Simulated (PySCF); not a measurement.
# 2,2,2-trifluoroethyl methyl ether (C₃H₅F₃O): electronic excitations at several levels of theory, part 2 of 2

PySCF 2.14.0. Atoms count from 0.

## 9. Excited states and response: CAM-B3LYP/def2-SVPD

The job: settings as JSON, then the geometry in Å.

```
{"job": {"kind": "uv", "xc": "CAM-B3LYP", "basis": "def2-SVPD", "ip": true}, "charge": 0, "multiplicity": 1}
C      1.716540    -0.069425    -0.172836
O      0.572270    -0.014868    -0.983721
C     -0.547274     0.556841    -0.405494
C     -1.376333    -0.422217     0.405935
F     -2.458828     0.197741     0.887247
F     -0.697140    -0.915190     1.449410
F     -1.783955    -1.454327    -0.328293
H      2.546661    -0.406784    -0.807952
H      1.607599    -0.771800     0.670453
H      1.969223     0.928604     0.233977
H     -0.301456     1.409801     0.256162
H     -1.199895     0.927492    -1.211205
```

Method: TDDFT CAM-B3LYP/def2-SVPD, vertical, gas phase, core orbitals frozen in the response.

Output:

```text
coarse grid: 10704 points
cycle   1  E = -491.3270161712  dE =  1.126e+00  |g| = 9.990e-01  |ddm| = 4.238e+00
cycle   2  E = -491.2394615095  dE =  8.755e-02  |g| = 1.288e+00  |ddm| = 1.892e+00
cycle   3  E = -491.5077908411  dE = -2.683e-01  |g| = 6.105e-02  |ddm| = 1.013e+00
cycle   4  E = -491.5082993402  dE = -5.085e-04  |g| = 3.174e-02  |ddm| = 8.558e-02
cycle   5  E = -491.5084696578  dE = -1.703e-04  |g| = 1.032e-02  |ddm| = 3.462e-02
cycle   6  E = -491.5084870106  dE = -1.735e-05  |g| = 2.246e-03  |ddm| = 9.478e-03
cycle   7  E = -491.5084879793  dE = -9.687e-07  |g| = 3.573e-04  |ddm| = 2.825e-03
final grid: 106504 points
cycle   8  E = -491.5848495759  dE = -3.322e-05  |g| = 4.701e-03  |ddm| = 4.889e-02
cycle   9  E = -491.5848487895  dE =  7.864e-07  |g| = 5.378e-03  |ddm| = 8.713e-03
cycle  10  E = -491.5848533818  dE = -4.592e-06  |g| = 3.482e-04  |ddm| = 3.941e-03
cycle  11  E = -491.5848534028  dE = -2.097e-08  |g| = 1.716e-04  |ddm| = 5.919e-04
cycle  12  E = -491.5848534090  dE = -6.271e-09  |g| = 4.088e-05  |ddm| = 2.117e-04
cycle  13  E = -491.5848534093  dE = -2.807e-10  |g| = 1.003e-05  |ddm| = 4.164e-05
converged SCF energy = -491.5848534093

Static polarisability (au): isotropic 45.570, principal 42.390 42.942 51.378

Singlet excitations
state   eV       nm        f      main configurations
  1   7.6986    161.0   0.01577   H->L 0.82, H->L+2 0.12
  2   8.5404    145.2   0.02756   H->L+2 0.46, H->L+1 0.21, H->L+3 0.10
  3   8.8260    140.5   0.01435   H->L+1 0.67, H->L+3 0.15
  4   8.9678    138.3   0.03636   H->L+3 0.46, H->L+4 0.43
  5   9.1628    135.3   0.00963   H-1->L 0.77, H-1->L+2 0.15
  6   9.2908    133.4   0.00597   H->L+4 0.35, H->L+2 0.29, H->L+3 0.18
  7   9.6849    128.0   0.02103   H->L+5 0.58, H->L+6 0.27
  8   9.9247    124.9   0.00773   H->L+7 0.30, H->L+6 0.30, H->L+5 0.14
  9   9.9660    124.4   0.05060   H-1->L+2 0.35, H-1->L+1 0.29, H-1->L+3 0.09
 10  10.1665    122.0   0.00760   H-1->L+1 0.32, H->L+7 0.15, H-1->L+3 0.14

Triplet excitations (Tamm-Dancoff, eV): 7.4632 8.1457 8.6644 8.7405
Vertical ionisation energy (delta-SCF) = 10.7270 eV
```

Run time: 72 s. Hardware: 1 thread of Arm Neoverse V1, shared host; peak memory 0.95 GiB.

Key values: HOMO -9.70 eV, LUMO 1.18 eV; lowest singlet 7.70 eV.

## 10. TDDFT and polarisability: wB97X-D/def2-SVPD

Same as in step 9 but for these lines:

```diff
@@ -1,2 +1,2 @@
-{"job": {"kind": "uv", "xc": "CAM-B3LYP", "basis": "def2-SVPD", "ip": true}, "charge": 0, "multiplicity": 1}
+{"job": {"kind": "uv", "xc": "wB97X-D", "basis": "def2-SVPD", "ip": true}, "charge": 0, "multiplicity": 1}
 C      1.716540    -0.069425    -0.172836
```

Method: TDDFT wB97X-D/def2-SVPD, vertical, gas phase, core orbitals frozen in the response.

Output:

```text
coarse grid: 10704 points
cycle   1  E = -491.3335413756  dE =  1.140e+00  |g| = 1.004e+00  |ddm| = 4.092e+00
cycle   2  E = -491.2971830581  dE =  3.636e-02  |g| = 1.172e+00  |ddm| = 1.813e+00
cycle   3  E = -491.5184622585  dE = -2.213e-01  |g| = 5.853e-02  |ddm| = 9.344e-01
cycle   4  E = -491.5189994605  dE = -5.372e-04  |g| = 2.707e-02  |ddm| = 7.879e-02
cycle   5  E = -491.5191282205  dE = -1.288e-04  |g| = 9.727e-03  |ddm| = 3.500e-02
cycle   6  E = -491.5191445924  dE = -1.637e-05  |g| = 2.064e-03  |ddm| = 9.446e-03
cycle   7  E = -491.5191455023  dE = -9.099e-07  |g| = 3.702e-04  |ddm| = 3.249e-03
final grid: 106504 points
cycle   8  E = -491.5897023477  dE = -1.348e-04  |g| = 8.196e-03  |ddm| = 1.257e-01
cycle   9  E = -491.5897049359  dE = -2.588e-06  |g| = 8.382e-03  |ddm| = 1.880e-02
cycle  10  E = -491.5897150351  dE = -1.010e-05  |g| = 6.203e-04  |ddm| = 5.387e-03
cycle  11  E = -491.5897151270  dE = -9.193e-08  |g| = 3.400e-04  |ddm| = 1.831e-03
cycle  12  E = -491.5897151533  dE = -2.630e-08  |g| = 5.163e-05  |ddm| = 5.520e-04
cycle  13  E = -491.5897151541  dE = -8.113e-10  |g| = 2.649e-05  |ddm| = 1.139e-04
converged SCF energy = -491.5897151541

Static polarisability (au): isotropic 45.364, principal 42.200 42.767 51.124

Singlet excitations
state   eV       nm        f      main configurations
  1   7.9311    156.3   0.01548   H->L 0.78, H->L+2 0.15
  2   8.7893    141.1   0.03144   H->L+2 0.46, H->L+1 0.16, H->L 0.13
  3   9.1442    135.6   0.01510   H->L+1 0.69, H->L+3 0.13
  4   9.2115    134.6   0.04348   H->L+4 0.47, H->L+3 0.42
  5   9.4093    131.8   0.00616   H-1->L 0.73, H-1->L+2 0.18
  6   9.6195    128.9   0.00986   H->L+4 0.26, H->L+2 0.25, H->L+3 0.21
  7   9.9139    125.1   0.02602   H->L+5 0.58, H->L+6 0.23
  8  10.1912    121.7   0.00699   H->L+6 0.29, H->L+7 0.27, H->L+5 0.12
  9  10.2394    121.1   0.05929   H-1->L+2 0.36, H-1->L+1 0.24, H-1->L 0.11
 10  10.4656    118.5   0.00742   H-1->L+1 0.27, H->L+7 0.18, H-1->L+3 0.12

Triplet excitations (Tamm-Dancoff, eV): 7.7190 8.4531 9.0246 9.0626
Vertical ionisation energy (delta-SCF) = 10.6429 eV
```

It took 68 s on 1 thread of Arm Neoverse V1, shared host; peak memory 0.89 GiB.

This run: HOMO -10.14 eV, LUMO 2.23 eV; lowest singlet 7.93 eV.

## 11. Excited states and response: LC-wPBE/def2-SVPD

Same as in step 10 but for these lines:

```diff
@@ -1,2 +1,2 @@
-{"job": {"kind": "uv", "xc": "wB97X-D", "basis": "def2-SVPD", "ip": true}, "charge": 0, "multiplicity": 1}
+{"job": {"kind": "uv", "xc": "LC-wPBE", "basis": "def2-SVPD", "ip": true}, "charge": 0, "multiplicity": 1}
 C      1.716540    -0.069425    -0.172836
```

Level: TDDFT LC-wPBE/def2-SVPD, vertical, gas phase, core orbitals frozen in the response.

Output:

```text
coarse grid: 10704 points
cycle   1  E = -491.1714121001  dE =  1.239e+00  |g| = 1.044e+00  |ddm| = 4.051e+00
cycle   2  E = -491.1756472121  dE = -4.235e-03  |g| = 1.126e+00  |ddm| = 1.807e+00
cycle   3  E = -491.3762893809  dE = -2.006e-01  |g| = 6.404e-02  |ddm| = 8.957e-01
cycle   4  E = -491.3770367222  dE = -7.473e-04  |g| = 2.311e-02  |ddm| = 8.505e-02
cycle   5  E = -491.3771583077  dE = -1.216e-04  |g| = 8.224e-03  |ddm| = 3.524e-02
cycle   6  E = -491.3771707899  dE = -1.248e-05  |g| = 2.697e-03  |ddm| = 9.591e-03
cycle   7  E = -491.3771722566  dE = -1.467e-06  |g| = 4.341e-04  |ddm| = 3.645e-03
final grid: 106504 points
cycle   8  E = -491.4708926587  dE = -4.466e-05  |g| = 1.368e-02  |ddm| = 6.012e-02
cycle   9  E = -491.4708908050  dE =  1.854e-06  |g| = 1.417e-02  |ddm| = 1.813e-02
cycle  10  E = -491.4709213788  dE = -3.057e-05  |g| = 5.144e-04  |ddm| = 8.900e-03
cycle  11  E = -491.4709214374  dE = -5.858e-08  |g| = 2.218e-04  |ddm| = 8.546e-04
cycle  12  E = -491.4709214485  dE = -1.111e-08  |g| = 6.515e-05  |ddm| = 3.590e-04
cycle  13  E = -491.4709214494  dE = -8.582e-10  |g| = 1.735e-05  |ddm| = 7.925e-05
converged SCF energy = -491.4709214494

Static polarisability (au): isotropic 44.832, principal 41.765 42.268 50.462

Singlet excitations
state   eV       nm        f      main configurations
  1   8.2042    151.1   0.01114   H->L 0.63, H->L+2 0.15, H->L+4 0.10
  2   9.1426    135.6   0.03941   H->L 0.21, H->L+1 0.19, H->L+2 0.18
  3   9.5234    130.2   0.04401   H->L+4 0.40, H->L+3 0.37
  4   9.5776    129.5   0.01683   H->L+1 0.55, H->L+3 0.17
  5   9.6884    128.0   0.00270   H-1->L 0.54, H-1->L+2 0.17
  6   9.9830    124.2   0.00968   H->L+2 0.38, H->L+7 0.22, H->L+4 0.09
  7  10.2586    120.9   0.03156   H->L+5 0.42, H->L+6 0.23
  8  10.5398    117.6   0.00919   H->L+8 0.39, H->L+6 0.12, H->L+10 0.09
  9  10.5666    117.3   0.05865   H-1->L+1 0.27, H-1->L 0.16, H-1->L+3 0.13
 10  10.8172    114.6   0.02087   H-1->L+1 0.22, H-1->L+3 0.21, H-2->L 0.09

Triplet excitations (Tamm-Dancoff, eV): 7.8433 8.6839 9.1578 9.3385
Vertical ionisation energy (delta-SCF) = 10.8166 eV
```

Wall time 86 s (1 thread of Arm Neoverse V1, shared host); peak memory 0.89 GiB.

Key values: HOMO -10.98 eV, LUMO 2.26 eV; lowest singlet 8.20 eV.

## 12. TDDFT and polarisability: PBE0/6-31G*

Same as in step 11 but for these lines:

```diff
@@ -1,2 +1,2 @@
-{"job": {"kind": "uv", "xc": "LC-wPBE", "basis": "def2-SVPD", "ip": true}, "charge": 0, "multiplicity": 1}
+{"job": {"kind": "uv", "xc": "PBE0", "basis": "6-31G*"}, "charge": 0, "multiplicity": 1}
 C      1.716540    -0.069425    -0.172836
```

With the program's defaults for keys left out, this is: TDDFT PBE0/6-31G*, vertical, gas phase, core orbitals frozen in the response.

Output:

```text
coarse grid: 10704 points
cycle   1  E = -491.4108297997  dE =  1.058e+00  |g| = 9.765e-01  |ddm| = 3.153e+00
cycle   2  E = -491.2241380664  dE =  1.867e-01  |g| = 1.457e+00  |ddm| = 1.542e+00
cycle   3  E = -491.5774803246  dE = -3.533e-01  |g| = 6.127e-02  |ddm| = 9.719e-01
cycle   4  E = -491.5779659781  dE = -4.857e-04  |g| = 3.917e-02  |ddm| = 6.802e-02
cycle   5  E = -491.5782432825  dE = -2.773e-04  |g| = 7.917e-03  |ddm| = 2.994e-02
cycle   6  E = -491.5782537050  dE = -1.042e-05  |g| = 2.379e-03  |ddm| = 7.887e-03
cycle   7  E = -491.5782549355  dE = -1.230e-06  |g| = 2.897e-04  |ddm| = 2.310e-03
final grid: 106504 points
cycle   8  E = -491.5621382186  dE = -2.171e-05  |g| = 1.042e-02  |ddm| = 1.890e-02
cycle   9  E = -491.5621210393  dE =  1.718e-05  |g| = 1.454e-02  |ddm| = 1.574e-02
cycle  10  E = -491.5621589856  dE = -3.795e-05  |g| = 8.885e-04  |ddm| = 9.050e-03
cycle  11  E = -491.5621591701  dE = -1.845e-07  |g| = 1.642e-04  |ddm| = 9.831e-04
cycle  12  E = -491.5621591746  dE = -4.531e-09  |g| = 7.072e-05  |ddm| = 1.739e-04
cycle  13  E = -491.5621591754  dE = -7.535e-10  |g| = 1.671e-05  |ddm| = 5.084e-05
converged SCF energy = -491.5621591754

Static polarisability (au): isotropic 36.474, principal 33.222 34.039 42.161

Singlet excitations
state   eV       nm        f      main configurations
  1   8.5684    144.7   0.01292   H->L 0.96
  2   9.7571    127.1   0.03002   H->L+1 0.96
  3   9.8561    125.8   0.03299   H->L+2 0.93
  4  10.1813    121.8   0.01280   H-1->L 0.95
  5  10.3532    119.8   0.03128   H->L+3 0.83, H->L+4 0.11
  6  10.6920    116.0   0.01799   H->L+4 0.82, H->L+3 0.12
  7  11.2003    110.7   0.07922   H->L+5 0.92
  8  11.4332    108.4   0.04248   H-1->L+1 0.67, H->L+6 0.17, H-1->L+2 0.09
  9  11.4451    108.3   0.01794   H->L+6 0.60, H-1->L+2 0.18, H-1->L+1 0.10
 10  11.5649    107.2   0.07620   H-1->L+2 0.48, H-2->L 0.16, H-1->L+1 0.12

Triplet excitations (Tamm-Dancoff, eV): 7.9572 9.2733 9.4181 9.5743
```

It took 16 s on 1 thread of Arm Neoverse V1, shared host; peak memory 0.61 GiB.

This run: HOMO -7.77 eV, LUMO 2.51 eV; lowest singlet 8.57 eV.

## 13. Side by side: electronic excitations

Excitations and ground-state properties, with basis size and wall time:

| run | lowest singlet (eV) | brightest (eV) | f | gap (eV) | α (Å³) | μ (D) | functions | time |
| --- | --- | --- | --- | --- | --- | --- | --- | --- |
| HF/def2-SVPD | 9.71 | 11.82 | 0.081 | 14.86 | 6.15 | 2.46 | 192 | 18 s |
| LDA/def2-SVPD | 6.55 | 7.71 | 0.027 | 6.50 | 7.20 | 2.16 | 192 | 39 s |
| PBE/def2-SVPD | 6.51 | 7.67 | 0.027 | 6.47 | 7.15 | 2.09 | 192 | 61 s |
| B3LYP/def2-SVPD | 7.27 | 9.51 | 0.033 | 8.27 | 6.85 | 2.22 | 192 | 53 s |
| PBE0/def2-SVPD | 7.53 | 9.78 | 0.041 | 8.81 | 6.77 | 2.21 | 192 | 59 s |
| BHandHLYP/def2-SVPD | 8.29 | 10.44 | 0.051 | 10.87 | 6.50 | 2.35 | 192 | 63 s |
| CAM-B3LYP/def2-SVPD | 7.70 | 9.97 | 0.051 | 10.89 | 6.75 | 2.29 | 192 | 72 s |
| wB97X-D/def2-SVPD | 7.93 | 10.24 | 0.059 | 12.38 | 6.72 | 2.24 | 192 | 68 s |
| LC-wPBE/def2-SVPD | 8.20 | 10.57 | 0.059 | 13.24 | 6.64 | 2.27 | 192 | 86 s |
| PBE0/6-31G* | 8.57 | 11.20 | 0.079 | 10.28 | 5.40 | 1.94 | 108 | 16 s |

## 14. Outcome

This closing draws on all 2 parts.

| quantity | value |
| --- | --- |
| point group | C1 |
| rotational constants (main isotopes) | 4.65, 1.82, 1.76 GHz |
| lowest singlet (HF/def2-SVPD) | 9.71 eV (128 nm), f = 0.025 |
| brightest single state of those computed | state 8, 11.82 eV, f = 0.081 |
| lowest triplet | 9.20 eV |
| vertical ionisation energy (ΔSCF) | 9.82 eV |
| range of the lowest singlet | 6.51 to 9.71 eV |

Single values in the summary come from the first run of each kind that ended normally (HF/def2-SVPD), which need not be the best level. Over 15 steps the energy fell by 0.155 eV; of the close pairs, C0–O1 changed most, 1.444 to 1.404 Å. No frequency check was run at this level, so the end point may be a saddle. The lowest singlet, at 9.71 eV, is HOMO→LUMO 0.59, HOMO→LUMO+2 0.09 and is weak; of the 10 states computed, the strongest absorption comes from state 8 at 11.82 eV. The lowest triplet lies 0.51 eV below the lowest singlet (triplets in Tamm-Dancoff, singlets in full TDDFT). At HF/def2-SVPD, the highest states lie near or above the ionisation energy, where they hang on the basis. ΔSCF puts the ionisation energy at 9.82 eV, 2.56 eV below −ε(HOMO). The lowest singlet runs from 6.51 eV (PBE/def2-SVPD) to 9.71 eV (HF/def2-SVPD), while the orbital gap spans 6.47 to 14.86 eV. The lowest state need not be the same one in every run. The runs solved for a few states only, so the brightest column depends on that window.
